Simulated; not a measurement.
**BrFHSi (SMILES F[SiH]Br): ROBLYP-D4/def2-SV(P)**

Aim: the vertical ionisation energy of BrFHSi at ROBLYP-D4/def2-SV(P), from 2 runs. 

Program for the calculation: unnamed code.

## Step 1: The system as given

BrFHSi has 4 atoms, charge 0, and is taken as a doublet. As SMILES, `F[SiH]Br`. The coordinates come from a PBE0-D4/def2-TZVP relaxation.

Bond lengths: F1–Si2 1.596 Å, Si2–Br3 2.211 Å, Si2–H4 1.491 Å. Angles: F1–Si2–Br3 108.9°, F1–Si2–H4 107.1°, Br3–Si2–H4 108.5°.

## Step 2: A single-point energy at ROBLYP-D4/def2-SV(P)

Contents of input.yaml:

```yaml
crystal:
  periodic: [false, false, false]
  atoms:
    - {symbol: F, position_ang: [-1.077500, -0.285400, 1.078300]}
    - {symbol: Si, position_ang: [-0.289800, -0.254700, -0.309800]}
    - {symbol: Br, position_ang: [1.852200, -0.643700, 0.073700]}
    - {symbol: H, position_ang: [-0.429400, 1.123400, -0.862500]}
basis:
  gaussian:
    orbitals: def2-SV_P_.json
magnetization:
  spin_polarized: false
  initial_magnetization: 1
hamiltonian:
  xc: {name: BLYP}
  dispersion: d4
  pseudopotentials:
    relativity: none
output:
  orbitals: {seedname: orbitals}
```

The basis set def2-SV(P) is read from a file made from the Basis Set Exchange's data (not shown).

On the command line:

```console
dft run input.yaml --threads 1 --pin off --max-ram 2610MiB --events-out events.jsonl --progress --plain --runs-dir runs
```

Standard output:

```text
Warning: RAYON_NUM_THREADS=1 ignored (pool sized by the plan → 1); use --threads N
Functional definition: BLYP
  name "BLYP"
  parameter beta = 0.0042
  parameter a = 0.04918
  parameter b = 0.132
  parameter c = 0.2533
  parameter d = 0.349
  exchange = b88_x(beta = beta)
  correlation = lyp_c(a = a, b = b, c = c, d = d)
739 factors; their error is unknown
mean field evaluation 1: about -80643.6711 eV, gradient 3.3e1 eV
mean field evaluation 2: about -80632.0616 eV, gradient 8.6e1 eV
mean field evaluation 4: about -80645.4988 eV, gradient 2.3e0 eV
mean field evaluation 8: about -80645.4303 eV, gradient 8.0e-2 eV
mean field evaluation 16: about -80643.5829 eV, gradient 3.3e1 eV
mean field -80645.43035528 eV, -2963.6649021206 hartree, gradient 4.8e-5 eV, S^2 0.750000; 0 other end points of the search recorded, 0 dependent functions left out
reference -80645.43062768 eV, -2963.6649121312 hartree; 30, 29 occupied and 36, 37 virtual orbitals, 739 factors
Total energy: -80645.61599891 eV, -2963.6717243980 hartree
```

Wall time 1.8 s (1 thread of Arm Neoverse V2, shared host); peak memory 0.11 GiB.

## Step 3: The singlet cation

Changes to input.yaml since step 2:

```diff
@@ -10,5 +10,3 @@
     orbitals: def2-SV_P_.json
-magnetization:
-  spin_polarized: false
-  initial_magnetization: 1
+total_charge: 1
 hamiltonian:
```

The basis set def2-SV(P) is read from a file made from the Basis Set Exchange's data (not shown).

On the command line:

```console
dft run input.yaml --threads 1 --pin off --max-ram 2610MiB --events-out events.jsonl --progress --plain --runs-dir runs
```

Standard output, cut to the lines that bear on the results:

```text
Warning: RAYON_NUM_THREADS=1 ignored (pool sized by the plan → 1); use --threads N
[... 9 set-up lines as earlier in the session ...]
739 factors; their error is unknown
mean field evaluation 1: about -80627.3509 eV, gradient 7.4e1 eV
mean field evaluation 2: about -80469.8568 eV, gradient 2.5e2 eV
mean field evaluation 4: about -80631.6970 eV, gradient 4.0e1 eV
mean field evaluation 8: about -80636.9147 eV, gradient 1.8e-1 eV
mean field evaluation 16: about -80636.8260 eV, gradient 1.2e-4 eV
mean field -80636.82601738 eV, -2963.3486985348 hartree, gradient 2.1e-5 eV, S^2 0.000000; 0 other end points of the search recorded, 0 dependent functions left out
reference -80636.82627797 eV, -2963.3487081113 hartree; 29, 29 occupied and 37, 37 virtual orbitals, 739 factors
Total energy: -80636.99055792 eV, -2963.3547452882 hartree
```

It took 1 s on 1 thread of Arm Neoverse V2, shared host; peak memory 0.097 GiB.

## Step 4: Summary of results

At ROBLYP-D4/def2-SV(P):

```
                                          quantity           value
                      doublet BrFHSi: total energy  -2963.67172 Eh
                 doublet BrFHSi: dispersion energy   -17.89 kJ/mol
                              doublet BrFHSi: ⟨S²⟩           0.750
                      singlet cation: total energy  -2963.35475 Eh
                       singlet cation: HOMO energy       -13.71 eV
                       singlet cation: LUMO energy       -11.88 eV
                     singlet cation: HOMO–LUMO gap         1.83 eV
                 singlet cation: dispersion energy   -15.85 kJ/mol
vertical ionisation energy (to the singlet cation)        8.625 eV
```

**Reading.** The vertical ionisation energy comes to 8.63 eV (832 kJ/mol). −ε(HOMO) before ionisation, 4.55 eV, is 4.08 eV below this ionisation energy.
